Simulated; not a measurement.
# MgMoSe3: one candidate structure, part 3 of 3

Where does MgMoSe3 go from the start given, tetragonal perovskite type (P4mm, No. 99)?

DFT PBE, scalar-relativistic, plane waves, PAW.

## (4) The relaxation

Contents of input.yaml:

```yaml
crystal:
  lattice:
    - [4.2967618964, 0.0, 0.0]
    - [0.0, 4.2967618964, 0.0]
    - [0.0, 0.0, 6.7629868925]
  atoms:
    - { symbol: Mg, position: [0.5, 0.5, 0.5991562669] }
    - { symbol: Mo, position: [0.0, 0.0, 0.1591835278], spin: 1.08 }
    - { symbol: Se, position: [0.5, 0.5, 0.9688696758] }
    - { symbol: Se, position: [0.0, 0.5, 0.3663952647] }
    - { symbol: Se, position: [0.5, 0.0, 0.3663952647] }
basis:
  ecutwfc: 420
kpoints:
  mp_grid: { grid: [10, 10, 6] }
hamiltonian:
  xc: pbe
scf:
  occupations: { method: gaussian, width: 0.1 }
output:
  forces: true
  stress: true
  eigenvalues: true
  populations: true
magnetization:
  spin_polarized: true
relax:
  adjacent_minimum: "off"
  f_tol: 0.01
  max_steps: 80
  cell: { stress_tol: 0.05 }
```

Command:

```
> dft run input.yaml --threads 1 --pin off --max-ram 2560MiB --backend cpu --events-out ev --progress --plain --runs-dir out
```

Standard output:

```text
Warning: RAYON_NUM_THREADS=1 ignored (pool sized by the plan → 1); use --threads N
Engine: dft, x86_64-unknown-linux-gnu
Pseudopotentials: kind: paw
Pseudopotential: Mg, paw, valence charge 10, recommended cutoff 420 eV (normal), Mg.paw
Pseudopotential: Mo, paw, valence charge 14, recommended cutoff 420 eV (normal), Mo.paw
Pseudopotential: Se, paw, valence charge 16, recommended cutoff 420 eV (normal), Se.paw
Functional definition: PBE
  parameter kappa = 0.804
  parameter beta = 0.06672455060314922
  exchange = pbe_x(kappa = kappa, mu = beta*pi^2/3)
  correlation = pbe_c(beta = beta)
Crystal: 5 atoms, lattice volume = 124.859 Å³
Basis set: ecut = 420 eV, 2447 PW (Γ), exchange–correlation on 60×60×96 points (8 copies of the dense FFT grid, shifted against one another)
Bands: 44, of which v1, the nominal top of the filled ones, is band 36 counted from 1 (35 counted from 0)
Symmetry: 8 space group operations
Space group: P4mm (ITA 99), of the structure as read, at distance tolerance 5.0e-5 Å
Magnetic group: BNS 99.163 (UNI 823), of the structure as read, at distance tolerance 5.0e-5 Å
k-points: 84 of 600 (time reversal used)
Non-local potential: Mg, projectors of the file, l = 0: 3, l = 1: 2, l = 2: 1
Non-local potential: Mo, projectors of the file, l = 0: 3, l = 1: 2, l = 2: 2, l = 3: 1
Non-local potential: Se, projectors of the file, l = 0: 2, l = 1: 2, l = 2: 3, l = 3: 1
PAW form: soft (Blöchl's): semilocal exchange-correlation on the pseudo side does not see the compensation charge
PAW one-centre angular grid: Mg, 110 points (default); XC on 64 Gauss nodes
PAW one-centre angular grid: Mo, 590 points (default); XC on 64 Gauss nodes
PAW one-centre angular grid: Se, 590 points (default); XC on 64 Gauss nodes
Initial density: superposition of atomic densities (chi_scale 0.1, normalization cell, long waves kept (reshape's long-wave potential 0.17 eV rms))
Starting moments: Σ|m| = 1.08 μB on 1 of 5 sites
Initial wavefunctions: pseudopotential atomic-orbital guess
Functional: x = pbe(κ = 0.804, μ = 0.2195149727645171), c = pbe(β = 0.06672455060314922)
SCF iter   1: F=—  HF=-23288.679444 eV  |F-HF|=—  |Δ(HF+E_count)|=         —  Δρ=3.22e-2 (↑3.22e-2 ↓2.96e-2)  dr2=1.08e1  dr2_m=3.32e-2  M=1.014 μB ∫|m|=1.135 μB  β_m=0.30  ethr=3.10e-3  ⟨swp⟩=7.0  Hψ=30818  notcnv=0
Mixer restart at iter 1: flushing history
preconditioner: auto → Kerker (q_TF=auto, 2.489 Å⁻¹)  [metal: Δε(μ)=0.001 eV  Ē_g=8.376 eV  σ=0.100 eV  W_gap=0.01  n_scr=36 (ndim 8)  ℏωp=16.9 eV  f_vac=0.116  D(μ)=4.98/eV (n_scr^D=36)]
spin=Collinear: Kerker preconditioning applied to the charge; magnetization (m = ρ↑ − ρ↓) channel mixes plain (no charge-response kernel on spin).
SCF iter   2: F=—  HF=-23288.164365 eV  |F-HF|=—  |Δ(HF+E_count)|=   5.15e-1  Δρ=2.21e-2 (↑2.21e-2 ↓2.10e-2)  dr2=5.61e0  dr2_m=2.03e-2  M=0.977 μB ∫|m|=1.134 μB  β_m=0.62  ethr=3.10e-3  ⟨swp⟩=2.0  Hψ=9905  notcnv=0  defer=371
SCF iter   3: F=—  HF=-23287.113114 eV  |F-HF|=—  |Δ(HF+E_count)|=    1.05e0  Δρ=6.88e-3 (↑6.88e-3 ↓6.72e-3)  dr2=2.86e-1  dr2_m=4.07e-3  M=0.919 μB ∫|m|=1.116 μB  β_m=0.81  ethr=3.10e-3  ⟨swp⟩=3.0  Hψ=12599  notcnv=0  defer=380
SCF iter   4: F=—  HF=-23287.322817 eV  |F-HF|=—  |Δ(HF+E_count)|=         —  Δρ=2.25e-3 (↑2.13e-3 ↓2.25e-3)  dr2=2.90e-2  dr2_m=1.01e-3  M=0.866 μB ∫|m|=1.051 μB  β_m=0.81  ethr=3.97e-4  ⟨swp⟩=2.0  Hψ=15494  notcnv=0  defer=440
Mixer restart at iter 4: flushing history
SCF iter   5: F=—  HF=-23287.317624 eV  |F-HF|=—  |Δ(HF+E_count)|=   5.19e-3  Δρ=1.16e-3 (↑9.01e-4 ↓1.16e-3)  dr2=9.02e-3  dr2_m=2.16e-4  M=0.852 μB ∫|m|=1.033 μB  β_m=0.89  ethr=4.03e-5  ⟨swp⟩=2.0  Hψ=13295  notcnv=0  defer=439
SCF iter   6: F=—  HF=-23287.317553 eV  |F-HF|=—  |Δ(HF+E_count)|=   7.12e-5  Δρ=8.67e-4 (↑6.02e-4 ↓8.67e-4)  dr2=3.09e-3  dr2_m=2.77e-4  M=0.824 μB ∫|m|=1.001 μB  β_m=0.86  ethr=1.25e-5  ⟨swp⟩=2.0  Hψ=13081  notcnv=0  defer=441
SCF iter   7: F=—  HF=-23287.317336 eV  |F-HF|=—  |Δ(HF+E_count)|=   2.16e-4  Δρ=3.45e-4 (↑3.45e-4 ↓2.32e-4)  dr2=7.54e-4  dr2_m=3.28e-5  M=0.809 μB ∫|m|=0.980 μB  β_m=0.91  ethr=4.29e-6  ⟨swp⟩=2.0  Hψ=13128  notcnv=0  defer=442
SCF iter   8: F=—  HF=-23287.317786 eV  |F-HF|=—  |Δ(HF+E_count)|=   4.50e-4  Δρ=2.49e-4 (↑2.49e-4 ↓2.17e-4)  dr2=2.56e-4  dr2_m=4.38e-5  M=0.794 μB ∫|m|=0.962 μB  β_m=0.95  ethr=1.05e-6  ⟨swp⟩=2.0  Hψ=9375  notcnv=0  defer=442
SCF iter   9: F=—  HF=-23287.318121 eV  |F-HF|=—  |Δ(HF+E_count)|=   3.35e-4  Δρ=1.96e-4 (↑8.10e-5 ↓1.96e-4)  dr2=1.50e-4  dr2_m=1.18e-5  M=0.770 μB ∫|m|=0.931 μB  β_m=0.98  ethr=3.56e-7  ⟨swp⟩=2.1  Hψ=13337  notcnv=0  defer=442
SCF iter  10: F=—  HF=-23287.318173 eV  |F-HF|=—  |Δ(HF+E_count)|=   5.19e-5  Δρ=1.54e-4 (↑1.07e-4 ↓1.54e-4)  dr2=5.22e-5  dr2_m=1.58e-5  M=0.763 μB ∫|m|=0.923 μB  β_m=0.99  ethr=2.08e-7  ⟨swp⟩=2.0  Hψ=9081  notcnv=0  defer=442
SCF iter  11: F=—  HF=-23287.318173 eV  |F-HF|=—  |Δ(HF+E_count)|=   5.67e-7  Δρ=6.63e-5 (↑6.63e-5 ↓3.63e-5)  dr2=8.37e-6  dr2_m=1.97e-6  M=0.751 μB ∫|m|=0.908 μB  β_m=0.98  ethr=7.25e-8  ⟨swp⟩=2.2  Hψ=13372  notcnv=0  defer=442
SCF iter  12: F=—  HF=-23287.318175 eV  |F-HF|=—  |Δ(HF+E_count)|=   1.69e-6  Δρ=5.56e-5 (↑5.56e-5 ↓2.56e-5)  dr2=1.51e-5  dr2_m=7.49e-7  M=0.746 μB ∫|m|=0.901 μB  β_m=0.99  ethr=1.16e-8  ⟨swp⟩=2.0  Hψ=13311  notcnv=0  defer=442
SCF iter  13: F=—  HF=-23287.318180 eV  |F-HF|=—  |Δ(HF+E_count)|=   4.44e-6  Δρ=3.74e-5 (↑2.83e-5 ↓3.74e-5)  dr2=1.68e-6  dr2_m=1.02e-6  M=0.746 μB ∫|m|=0.902 μB  β_m=0.99  ethr=1.16e-8  ⟨swp⟩=2.0  Hψ=13496  notcnv=0  defer=442
SCF iter  14: F=—  HF=-23287.318182 eV  |F-HF|=—  |Δ(HF+E_count)|=   1.99e-6  Δρ=2.45e-5 (↑1.80e-5 ↓2.45e-5)  dr2=9.22e-7  dr2_m=4.42e-7  M=0.743 μB ∫|m|=0.898 μB  β_m=1.00  ethr=2.34e-9  ⟨swp⟩=2.0  Hψ=13497  notcnv=0  defer=442
SCF iter  15: F=—  HF=-23287.318182 eV  |F-HF|=—  |Δ(HF+E_count)|=   9.95e-7  Δρ=1.17e-5 (↑1.17e-5 ↓1.04e-5)  dr2=4.40e-7  dr2_m=1.01e-7  M=0.740 μB ∫|m|=0.894 μB  β_m=1.00  ethr=1.28e-9  ⟨swp⟩=2.3  Hψ=13382  notcnv=0  defer=442
SCF iter  16: F=—  HF=-23287.318183 eV  |F-HF|=—  |Δ(HF+E_count)|=   3.97e-7  Δρ=5.92e-6 (↑5.92e-6 ↓4.14e-6)  dr2=3.72e-7  dr2_m=2.94e-9  M=0.736 μB ∫|m|=0.890 μB  β_m=0.97  ethr=6.11e-10  ⟨swp⟩=3.0  Hψ=13998  notcnv=0  defer=442
SCF iter  17: F=—  HF=-23287.318183 eV  |F-HF|=—  |Δ(HF+E_count)|=   2.15e-8  Δρ=3.56e-6 (↑3.19e-6 ↓3.56e-6)  dr2=2.46e-8  dr2_m=1.00e-8  M=0.736 μB ∫|m|=0.890 μB  β_m=0.98  ethr=5.17e-10  ⟨swp⟩=3.0  Hψ=14072  notcnv=0  defer=442
SCF iter  18: F=—  HF=-23287.318183 eV  |F-HF|=—  |Δ(HF+E_count)|=   5.16e-8  Δρ=1.69e-6 (↑8.35e-7 ↓1.69e-6)  dr2=1.30e-8  dr2_m=7.04e-10  M=0.736 μB ∫|m|=0.889 μB  β_m=0.99  ethr=3.41e-11  ⟨swp⟩=2.8  Hψ=13761  notcnv=0  defer=442
SCF iter  19: F=-23287.318183 eV  HF=-23287.318183 eV  |F-HF|=2.76e-10  |Δ(HF+E_count)|=   1.53e-8  Δρ=3.75e-7 (↑3.75e-7 ↓2.81e-7)  dr2=1.18e-9  dr2_m=3.46e-11  M=0.736 μB ∫|m|=0.889 μB  ethr=1.80e-11  ⟨swp⟩=9.3  Hψ=29207  notcnv=0
SCF 1 converged in 19 iterations: F = -23287.318183 eV  dr2 = 1.18e-9
relax step   1: F+E_penalty+E_count = -23287.31818294 eV  Δ(F+E_penalty+E_count) = +0.000e0 eV  max|allowed force component| = 1.639e-1 eV/Å  Δτ_max = 0.0000 Å  P = -0.786 GPa  Ω = 124.859 Å³  (19 SCF iters, dr2 threshold 1.00e-7 eV, accepted)
[... from here on, the SCF cycles and remarks between the steps are left out ...]
relax step   2: F+E_penalty+E_count = -23287.33810880 eV  Δ(F+E_penalty+E_count) = -1.993e-2 eV  max|allowed force component| = 3.114e-1 eV/Å  Δτ_max = 0.0382 Å  P = +0.210 GPa  Ω = 121.501 Å³  energy of the carried Pulay correction = +2.491e-4 eV  (11 SCF iters, dr2 threshold 5.00e-7 eV, accepted)
relax step   3: F+E_penalty+E_count = -23287.34264432 eV  Δ(F+E_penalty+E_count) = -4.536e-3 eV  max|allowed force component| = 2.666e-1 eV/Å  Δτ_max = 0.0313 Å  P = +0.376 GPa  Ω = 122.417 Å³  energy of the carried Pulay correction = +1.805e-4 eV  (11 SCF iters, dr2 threshold 5.00e-7 eV, accepted)
relax step   4: F+E_penalty+E_count = -23287.34287859 eV  Δ(F+E_penalty+E_count) = -2.343e-4 eV  max|allowed force component| = 1.325e-1 eV/Å  Δτ_max = 0.0247 Å  P = +0.006 GPa  Ω = 122.332 Å³  energy of the carried Pulay correction = +1.868e-4 eV  (11 SCF iters, dr2 threshold 5.00e-7 eV, accepted)
relax step   5: F+E_penalty+E_count = -23287.34346069 eV  Δ(F+E_penalty+E_count) = -5.821e-4 eV  max|allowed force component| = 1.129e-1 eV/Å  Δτ_max = 0.0260 Å  P = -0.351 GPa  Ω = 123.234 Å³  energy of the carried Pulay correction = +1.197e-4 eV  (11 SCF iters, dr2 threshold 5.00e-7 eV, accepted)
relax step   6: F+E_penalty+E_count = -23287.34504022 eV  Δ(F+E_penalty+E_count) = -1.580e-3 eV  max|allowed force component| = 1.082e-2 eV/Å  Δτ_max = 0.0080 Å  P = +0.019 GPa  Ω = 122.545 Å³  energy of the carried Pulay correction = +1.710e-4 eV  (10 SCF iters, dr2 threshold 5.00e-7 eV, accepted)
relax step   7: F+E_penalty+E_count = -23287.34504876 eV  Δ(F+E_penalty+E_count) = -8.540e-6 eV  max|allowed force component| = 2.051e-4 eV/Å  Δτ_max = 0.0009 Å  P = +0.000 GPa  Ω = 122.600 Å³  energy of the carried Pulay correction = +1.669e-4 eV  (6 SCF iters, dr2 threshold 7.32e-9 eV, accepted)
relax step   8: F+E_penalty+E_count = -23287.34485004 eV  Δ(F+E_penalty+E_count) = +1.987e-4 eV  max|allowed force component| = 2.100e-4 eV/Å  Δτ_max = 0.0000 Å  P = +0.001 GPa  Ω = 122.600 Å³  stress off target by 1.15e-3 GPa  SCF on the basis re-selected at this cell (its energy is not comparable with the rows above)  (9 SCF iters)
basis re-selected at this cell: Δ(F+E_penalty+E_count) = +1.987e-4 eV, ΔP = +0.000 GPa vs the last step (what re-selecting the basis moved, of the pressure what is left beyond the Pulay correction that the steps carried, after the strain that the cell walked since its last selection, with what the two solves' SCF thresholds leave and, on support functions, any second-order correction that the steps lacked; it is no measure of the basis error at this ecutwfc). This SCF's stress stands 1.15e-3 GPa from its target on what of the cell is left free (relax.cell.stress_tol is 5.00e-2 GPa) and its largest allowed force component is 2.10e-4 eV/Å (relax.f_tol is 1.00e-2 eV/Å): within both
SCF converged after 9 iterations
Magnetization: 0.3648 μB (36.1824 up, 35.8176 down)
Absolute magnetization: 0.4379 μB (∫|ρ↑−ρ↓|, with the PAW one-centre terms)
Spin contamination: 0.0123 ħ² per cell (⟨S²⟩ above its minimum at these occupations)
Per-site moments (μB) at R_I (Å): [(0.006216374868944686, 1.0258770069758127), (0.27612222239610434, 1.046637594437036), (-0.0022733121542623776, 1.0258770069758127), (-0.008458832110823883, 1.046637594437036), (-0.00845883211082378, 1.046637594437036)]
Free energy (F): -23287.344850 eV
Harris-Foulkes:  -23287.344850 eV  (|F-HF|=0.00e0)
Internal energy: -23287.332754 eV  (E = F + TS)
E sigma→0 (E₀):  -23287.338802 eV
Entropy (-TS):   -0.012096 eV (-2.419 meV/atom)
Fermi energy:    8.535604 eV
--- Per-component energies (eV) ---
  E_band       = -1701.300689
  E_kinetic    = 872.237427
  E_local      = -11751.797925  (includes V_loc(G=0)·N_el)
  E_nonlocal   = -1544.953596
  E_hartree    = 5399.984325
  E_xc         = -523.755035
  E_vxc        = -559.171922  (∫ρ·V_xc dr)
  E_paw        = -9229.200661  (= ΣΔE_a)
  E_vpaw       = 482.418264  (= ΣTr[D̂ρ^β])
  E_aug_tail   = -0.001709  (compensation charges beyond the density's cutoff)
  E_ewald      = -6509.845580
  E_smearing   = -0.012096  (= −TS)
  E_closure    = 0.000000  (closes the sum)
  Σ components = -23287.344850   (vs F -23287.344850, Δ=0.00e0)
--- Forces (eV/Å), atoms counted from 1 ---
  atom   1  Mg     0.00000000     0.00000000    -0.00020979
  atom   2  Mo     0.00000000     0.00000000     0.00000265
  atom   3  Se    -0.00000000    -0.00000000     0.00016243
  atom   4  Se     0.00000000    -0.00000000     0.00002300
  atom   5  Se    -0.00000000     0.00000000     0.00002300
  max |Σ_I F_I| component: 1.30e-6 eV/Å
--- Stress (GPa, compression-positive) ---
        0.001146       0.000000       0.000000
        0.000000       0.001146       0.000000
        0.000000       0.000000      -0.000529
  P = ⅓ Tr σ = 0.0006 GPa (0.006 kbar)
--- Band table (eV; the first three rows and the last of 168) ---
  k-point 0 ↑: bands = ["-67.5423", "-52.7150", "-39.6437", "-39.6417", "-39.6343", "-39.6232", "-39.6154", "-39.6154", "-39.5935", "-39.5935", "-39.5901", "-39.5829", "-38.6614", "-38.6613", "-38.6501", "-38.6499", "-38.6499", "-34.3235", "-34.3235", "-34.2482", "-26.9561", "-26.9561", "-26.5648", "-6.5629", "-3.7308", "-3.4605", "2.5379", "3.0776", "3.0776", "5.1646", "6.6076", "6.6076", "6.9505", "7.6172", "7.9794", "8.3106", "8.3106", "9.6567", "10.8655", "11.1352", "11.1352", "11.8287", "13.3788", "13.3788"]
[... 3 lines left out ...]
--- Relaxed structure (7 steps of the walk, 7 accepted, 1 SCFs on fresh bases) ---
  F+E_penalty+E_count = -23287.34485004 eV   max|allowed force component| = 2.100e-4 eV/Å   (the final SCF, on the basis selected at the relaxed cell)
  cell:  # Å, volume = 122.6003 Å³
    - [4.226488420050766, -8.278368174362134e-35, -1.4694103509492789e-33]
    - [-8.278368174362134e-35, 4.226488420050766, 0.0]
    - [-2.3128121089278703e-33, 0.0, 6.863285574713622]
  atoms:
    - { symbol: Mg, position: [0.5, 0.5, 0.6056129871695441] }
    - { symbol: Mo, position: [-3.653060007794937e-34, -5.147557589468029e-85, 0.15906297357938912] }
    - { symbol: Se, position: [0.5, 0.5, 0.9679721714541611] }
    - { symbol: Se, position: [-5.154624550876295e-35, 0.5, 0.36367593384845287] }
    - { symbol: Se, position: [0.5, 3.897986096707637e-69, 0.36367593384845287] }
--- Löwdin populations: 5 sites ---
  site symbol       q [e]    m [muB]
     0     Mg      8.6479     0.0093
     1     Mo     13.6829     0.3742
     2     Se     16.7649    -0.0021
     3     Se     16.2753    -0.0130
     4     Se     16.2753    -0.0130
  spilling = 0.004911 (of n_electrons = 72.000000)
```

It took 11 min on 1 thread of Oxide Virtual Turin-like (Zen 5), shared host; peak memory 0.9 GiB.

Relaxation path:

| step | energy from step 1 (eV/cell) | largest force component (eV/Å) | pressure (GPa) | volume (Å³) |
| --- | --- | --- | --- | --- |
| 1 | 0.0000 | 0.1639 | -0.79 | 124.86 |
| 2 | -0.0199 | 0.3114 | 0.21 | 121.50 |
| 3 | -0.0245 | 0.2666 | 0.38 | 122.42 |
| 4 | -0.0247 | 0.1325 | 0.01 | 122.33 |
| 5 | -0.0253 | 0.1129 | -0.35 | 123.23 |
| 6 | -0.0269 | 0.0108 | 0.02 | 122.54 |
| 7 | -0.0269 | 0.0002 | 0.00 | 122.60 |
| 8 | -0.0267 | 0.0002 | 0.00 | 122.60 |

Step 1 is the start. Step 8 repeats the geometry before it on a plane-wave basis chosen anew for that cell, so its energy need not be comparable with the rows above.

|  | before | after | change |
| --- | --- | --- | --- |
| a (Å) | 4.297 | 4.226 | -1.6 % |
| b (Å) | 4.297 | 4.226 | -1.6 % |
| c (Å) | 6.763 | 6.863 | +1.5 % |
| volume (Å³/atom) | 24.97 | 24.52 | -1.8 % |
| shortest distance (Å) | 2.500 | 2.487 | -0.5 % |
| space group (0.01 Å) | P4mm | P4mm | same |

Forces and stress were held to the start's 8 operations: a distortion of lower symmetry was not tested.

By site:

| atom | moment in the atom's sphere (μB) | Löwdin electrons |
| --- | --- | --- |
| Mg1 | 0.01 | 8.65 |
| Mo2 | 0.28 | 13.68 |
| Se3 | 0.00 | 16.77 |
| Se4 | -0.01 | 16.28 |
| Se5 | -0.01 | 16.28 |

The Löwdin counts miss 0.35 of the 72 electrons, which the atomic orbitals do not span, so they are no charges.

## (5) Changed: xc pbesol, ecutwfc left out

Contents of input.yaml:

```yaml
crystal:
  lattice:
    - [4.2264884201, 0.0, 0.0]
    - [0.0, 4.2264884201, 0.0]
    - [0.0, 0.0, 6.8632855747]
  atoms:
    - { symbol: Mg, position: [0.5, 0.5, 0.6056129872] }
    - { symbol: Mo, position: [0.0, 0.0, 0.1590629736], spin: 1.08 }
    - { symbol: Se, position: [0.5, 0.5, 0.9679721715] }
    - { symbol: Se, position: [0.0, 0.5, 0.3636759338] }
    - { symbol: Se, position: [0.5, 0.0, 0.3636759338] }
kpoints:
  mp_grid: { grid: [10, 10, 6] }
hamiltonian:
  xc: pbesol
scf:
  occupations: { method: gaussian, width: 0.1 }
output:
  forces: true
  eigenvalues: true
  stress: true
magnetization:
  spin_polarized: true
```

Command:

```
> dft run input.yaml --threads 1 --pin off --max-ram 2560MiB --backend cpu --events-out ev --progress --plain --runs-dir out
```

Standard output, cut to the lines that bear on the results:

```text
Warning: RAYON_NUM_THREADS=1 ignored (pool sized by the plan → 1); use --threads N
[...]
Pseudopotentials: kind: paw
Pseudopotential: Mg, paw, valence charge 10, recommended cutoff 420 eV (normal), Mg.paw
Pseudopotential: Mo, paw, valence charge 14, recommended cutoff 420 eV (normal), Mo.paw
Pseudopotential: Se, paw, valence charge 16, recommended cutoff 420 eV (normal), Se.paw
Functional definition: PBEsol
[...]
Crystal: 5 atoms, lattice volume = 122.600 Å³
[...]
  atom   2  Mo     0.00000000     0.00000000     0.35019755
  atom   3  Se     0.00000000     0.00000000     0.19498718
  atom   4  Se    -0.00000000     0.00000000    -0.25696857
  atom   5  Se     0.00000000     0.00000000    -0.25696857
[...]
--- Stress (GPa, compression-positive) ---
       -3.106531       0.000000       0.000000
        0.000000      -3.106531       0.000000
        0.000000       0.000000      -2.384160
  P = ⅓ Tr σ = -2.8657 GPa (-28.657 kbar)
--- Band table (eV; the first three rows and the last of 168) ---
[...]
```

Run time: 92 s. Hardware: 1 thread of Oxide Virtual Turin-like (Zen 5), shared host; peak memory 0.86 GiB.

| run | ending | energy change | pressure (GPa) | gap (eV) | abs. moment (μB) | force (eV/Å) | cycles | time |
| --- | --- | --- | --- | --- | --- | --- | --- | --- |
| step 4 | converged | - | 0.0 | 0.00 | 0.44 | 0.00 | - | 11 min |
| variant | converged | not comparable | -2.9 | 0.00 | 0.24 | 0.35 | 17 | 92 s |

Total energies don't compare across a change of functional; the pressure goes from 0.0 to -2.9 GPa, the absolute moment goes from 0.44 to 0.24 μB and the largest force goes from 0.00 to 0.35 eV/Å. At this fixed cell a lower pressure means that this functional prefers a smaller volume than the reference.

## (6) Results

What follows sums up all 3 parts. Changes of volume or cell count from the first structure of part 1.

Formation energies count from the elements, computed with the same settings in runs not shown here.

```
                          quantity                                                                      value
                              cell  a = 4.226 Å, b = 4.226 Å, c = 6.863 Å, α = 90.00°, β = 90.00°, γ = 90.00°
                       space group                                                              P4mm (No. 99)
                            volume                                                              24.52 Å³/atom
                   gap on the mesh                                                               none (metal)
formation energy from the elements                                                             -0.055 eV/atom
                    largest moment                                                                    0.28 μB
```

The space group stayed P4mm, and from the first guess the volume went from 19.21 to 24.52 Å³/atom. With -0.06 eV/atom it lies under the elements, which doesn't yet make it stable against other compounds of them.
